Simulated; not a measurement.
# RbMgF3: response at fixed volumes

This session takes RbMgF3 and sets out to find the volume at zero pressure and see how it responds at chosen volumes.

Computed with an electronic-structure code (DFT PBEsol, scalar-relativistic, plane waves, PAW, unless a step's input says otherwise).

## Step 1: The starting structure

The structure is cubic, space group Pm-3m (No. 221). Conventional cell: a = 4.100 Å, b = 4.100 Å, c = 4.100 Å, α = 90.00°, β = 90.00°, γ = 90.00°. Rb (site symmetry m-3m) is surrounded by 12 F at 2.90 Å. Around Mg (site symmetry m-3m) lie 6 F at 2.05 Å. F (site symmetry 4/mmm) is surrounded by 2 Mg at 2.05 Å and 4 Rb at 2.90 Å.

As a file:

```xyz
5
Lattice="4.1000 0.0000 0.0000 0.0000 4.1000 0.0000 0.0000 0.0000 4.1000" Properties=species:S:1:pos:R:3 pbc="T T T"
Rb    0.0000    0.0000    0.0000
Mg    2.0500    2.0500    2.0500
F     2.0500    2.0500    0.0000
F     2.0500    0.0000    2.0500
F     0.0000    2.0500    2.0500
```

The cell was made up by rule, so the compound may not exist in this form.

This is a trial structure, the perovskite prototype, and another one may lie lower.

## Step 2: Coarse point 1 of the search for the rest volume

File input.yaml:

```yaml
crystal:
  lattice:
    - [4.1, 0.0, 0.0]
    - [0.0, 4.1, 0.0]
    - [0.0, 0.0, 4.1]
  atoms:
    - { symbol: Rb, position: [0.0, 0.0, 0.0] }
    - { symbol: Mg, position: [0.5, 0.5, 0.5] }
    - { symbol: F, position: [0.5, 0.5, 0.0] }
    - { symbol: F, position: [0.5, 0.0, 0.5] }
    - { symbol: F, position: [0.0, 0.5, 0.5] }
basis:
  ecutwfc: 420
kpoints:
  mp_grid: { grid: [4, 4, 4] }
hamiltonian:
  xc: pbesol
scf:
  occupations: { method: gaussian, width: 0.05 }
output:
  forces: true
  stress: true
  eigenvalues: true
```

Launch:

```sh
$ dft run input.yaml --threads 1 --pin off --max-ram 1228MiB --backend cpu --events-out ev --progress --plain --runs-dir out
```

Output, shortened:

```text
[...]
SCF converged after 6 iterations
Free energy (F): -7538.301157 eV
[...]
E sigma→0 (E₀):  -7538.301157 eV
Fermi energy:    6.317767 eV
[...]
--- Forces (eV/Å), atoms counted from 1 ---
  atom   1  Rb    -0.00000000    -0.00000000     0.00000000
  atom   2  Mg     0.00000000     0.00000000     0.00000000
  atom   3  F     -0.00000000     0.00000000    -0.00000000
  atom   4  F      0.00000000    -0.00000000     0.00000000
  atom   5  F      0.00000000     0.00000000    -0.00000000
[...]
--- Stress (GPa, compression-positive) ---
       -1.901520       0.000000       0.000000
       -0.000000      -1.901520       0.000000
        0.000000       0.000000      -1.901520
  P = ⅓ Tr σ = -1.9015 GPa (-19.015 kbar)
--- Band table (eV; the first three rows and the last of 10) ---
  k-point 0: bands = ["-67.9146", "-34.8651", "-34.8651", "-34.8651", "-19.2429", "-16.8008", "-16.3599", "-16.3599", "-3.3844", "-3.3844", "-3.3844", "0.7834", "0.7834", "0.7834", "2.2916", "2.2916", "2.2916", "2.6787", "2.6787", "2.6787", "9.7752", "12.4810", "12.4810", "15.0952"]
[...]
```

Run time: 2.5 s. Hardware: 1 thread of Arm Neoverse N1, shared host; peak memory 0.29 GiB.

## Step 3: Coarse point 2 of the search for the rest volume

Changes to input.yaml since step 2:

```diff
@@ -2,5 +2,5 @@
   lattice:
-    - [4.1, 0.0, 0.0]
-    - [0.0, 4.1, 0.0]
-    - [0.0, 0.0, 4.1]
+    - [4.0782283958, 0.0, 0.0]
+    - [0.0, 4.0782283958, 0.0]
+    - [0.0, 0.0, 4.0782283958]
   atoms:
```

Launch:

```sh
$ dft run input.yaml --threads 1 --pin off --max-ram 1228MiB --backend cpu --events-out ev --progress --plain --runs-dir out
```

Output, shortened:

```text
[...]
SCF converged after 6 iterations
Free energy (F): -7538.310093 eV
[...]
E sigma→0 (E₀):  -7538.310093 eV
Fermi energy:    6.530443 eV
[...]
--- Forces (eV/Å), atoms counted from 1 ---
  atom   1  Rb    -0.00000000     0.00000000     0.00000000
  atom   2  Mg     0.00000000     0.00000000     0.00000000
  atom   3  F      0.00000000    -0.00000000     0.00000000
  atom   4  F      0.00000000    -0.00000000    -0.00000000
  atom   5  F      0.00000000     0.00000000    -0.00000000
[...]
--- Stress (GPa, compression-positive) ---
       -0.861540       0.000000      -0.000000
       -0.000000      -0.861540       0.000000
       -0.000000       0.000000      -0.861540
  P = ⅓ Tr σ = -0.8615 GPa (-8.615 kbar)
--- Band table (eV; the first three rows and the last of 10) ---
  k-point 0: bands = ["-67.6834", "-34.6350", "-34.6350", "-34.6350", "-19.0687", "-16.6740", "-16.2281", "-16.2281", "-3.2121", "-3.2121", "-3.2121", "0.9147", "0.9147", "0.9147", "2.4273", "2.4273", "2.4273", "2.8356", "2.8356", "2.8356", "10.0497", "12.6546", "12.6546", "15.2954"]
[...]
```

Run time: 2.5 s. Hardware: 1 thread of Arm Neoverse N1, shared host; peak memory 0.29 GiB.

## Step 4: Seeking zero pressure, try 3

Changes to input.yaml since step 3:

```diff
@@ -2,5 +2,5 @@
   lattice:
-    - [4.0782283958, 0.0, 0.0]
-    - [0.0, 4.0782283958, 0.0]
-    - [0.0, 0.0, 4.0782283958]
+    - [4.0613867665, 0.0, 0.0]
+    - [0.0, 4.0613867665, 0.0]
+    - [0.0, 0.0, 4.0613867665]
   atoms:
```

Launch:

```sh
$ dft run input.yaml --threads 1 --pin off --max-ram 1228MiB --backend cpu --events-out ev --progress --plain --runs-dir out
```

Output, shortened:

```text
[...]
SCF converged after 6 iterations
Free energy (F): -7538.311892 eV
[...]
E sigma→0 (E₀):  -7538.311892 eV
Fermi energy:    6.698519 eV
[...]
--- Forces (eV/Å), atoms counted from 1 ---
  atom   1  Rb    -0.00000000     0.00000000    -0.00000000
  atom   2  Mg     0.00000000    -0.00000000    -0.00000000
  atom   3  F      0.00000000    -0.00000000     0.00000000
  atom   4  F      0.00000000    -0.00000000     0.00000000
  atom   5  F      0.00000000     0.00000000     0.00000000
[...]
--- Stress (GPa, compression-positive) ---
        0.002354       0.000000       0.000000
        0.000000       0.002354       0.000000
        0.000000       0.000000       0.002354
  P = ⅓ Tr σ = 0.0024 GPa (0.024 kbar)
--- Band table (eV; the first three rows and the last of 10) ---
  k-point 0: bands = ["-67.5021", "-34.4546", "-34.4546", "-34.4546", "-18.9330", "-16.5728", "-16.1240", "-16.1240", "-3.0774", "-3.0774", "-3.0774", "1.0192", "1.0192", "1.0192", "2.5346", "2.5346", "2.5346", "2.9601", "2.9601", "2.9601", "10.2670", "12.7913", "12.7913", "15.4528"]
[...]
```

Wall time 2.5 s (1 thread of Arm Neoverse N1, shared host); peak memory 0.29 GiB.

Symmetry fixes shape and atoms, so only the volume is sought, on a coarse mesh:

```csv
try,volume (Å³/atom),pressure (GPa)
1,13.784,-1.90
2,13.566,-0.86
3,13.398,0.00
```

## Step 5: Single point at 1.054 V0

File input.yaml:

```yaml
crystal:
  lattice:
    - [4.1332, 0.0, 0.0]
    - [0.0, 4.1332, 0.0]
    - [0.0, 0.0, 4.1332]
  atoms:
    - { symbol: Rb, position: [0.0, 0.0, 0.0] }
    - { symbol: Mg, position: [0.5, 0.5, 0.5] }
    - { symbol: F, position: [0.5, 0.5, 0.0] }
    - { symbol: F, position: [0.5, 0.0, 0.5] }
    - { symbol: F, position: [0.0, 0.5, 0.5] }
basis:
  ecutwfc: 420
kpoints:
  mp_grid: { grid: [6, 6, 6] }
hamiltonian:
  xc: pbesol
scf:
  occupations: { method: gaussian, width: 0.02 }
output:
  forces: true
  stress: true
  eigenvalues: true
```

Launch:

```sh
$ dft run input.yaml --threads 1 --pin off --max-ram 1228MiB --backend cpu --events-out ev --progress --plain --runs-dir out
```

Output, shortened:

```text
Warning: RAYON_NUM_THREADS=1 ignored (pool sized by the plan → 1); use --threads N
[...]
Pseudopotentials: kind: paw
Pseudopotential: Rb, paw, valence charge 9, recommended cutoff 420 eV (normal), Rb.paw
Pseudopotential: Mg, paw, valence charge 10, recommended cutoff 420 eV (normal), Mg.paw
Pseudopotential: F, paw, valence charge 7, recommended cutoff 420 eV (normal), F.paw
Functional definition: PBEsol
[...]
Crystal: 5 atoms, lattice volume = 70.609 Å³
Basis set: ecut = 420 eV, 1357 PW (Γ), exchange–correlation on 60×60×60 points (8 copies of the dense FFT grid, shifted against one another)
Bands: 25, of which v1, the nominal top of the filled ones, is band 20 counted from 1 (19 counted from 0)
Symmetry: 48 space group operations
Space group: Pm-3m (ITA 221), of the structure as read, at distance tolerance 4.1e-5 Å
k-points: 20 of 216
[...]
SCF iter   1: F=—  HF=-7538.295965 eV  |F-HF|=—  |Δ(HF+E_count)|=         —  Δρ=1.31e-2  dr2=7.53e-2  ethr=1.77e-3  ⟨swp⟩=6.8  Hψ=2562  notcnv=0
[...]
SCF iter   6: F=-7538.273057 eV  HF=-7538.273057 eV  |F-HF|=6.11e-10  |Δ(HF+E_count)|=   8.56e-7  Δρ=6.33e-6  dr2=1.89e-8  ethr=2.50e-10  ⟨swp⟩=7.2  Hψ=2452  notcnv=0
[...]
SCF converged after 6 iterations
Free energy (F): -7538.273057 eV
[...]
E sigma→0 (E₀):  -7538.273057 eV
Fermi energy:    6.003556 eV
[...]
--- Forces (eV/Å), atoms counted from 1 ---
  atom   1  Rb    -0.00000000     0.00000000    -0.00000000
  atom   2  Mg     0.00000000    -0.00000000     0.00000000
  atom   3  F     -0.00000000     0.00000000     0.00000000
  atom   4  F      0.00000000    -0.00000000     0.00000000
  atom   5  F      0.00000000    -0.00000000     0.00000000
[...]
--- Stress (GPa, compression-positive) ---
       -3.335113      -0.000000      -0.000000
       -0.000000      -3.335113       0.000000
        0.000000       0.000000      -3.335113
  P = ⅓ Tr σ = -3.3351 GPa (-33.351 kbar)
--- Band table (eV; the first three rows and the last of 20) ---
[... band rows left out ...]
[...]
```

It took 4 s on 1 thread of Arm Neoverse N1, shared host; peak memory 0.32 GiB.

(Continued in part 2 of 2.)
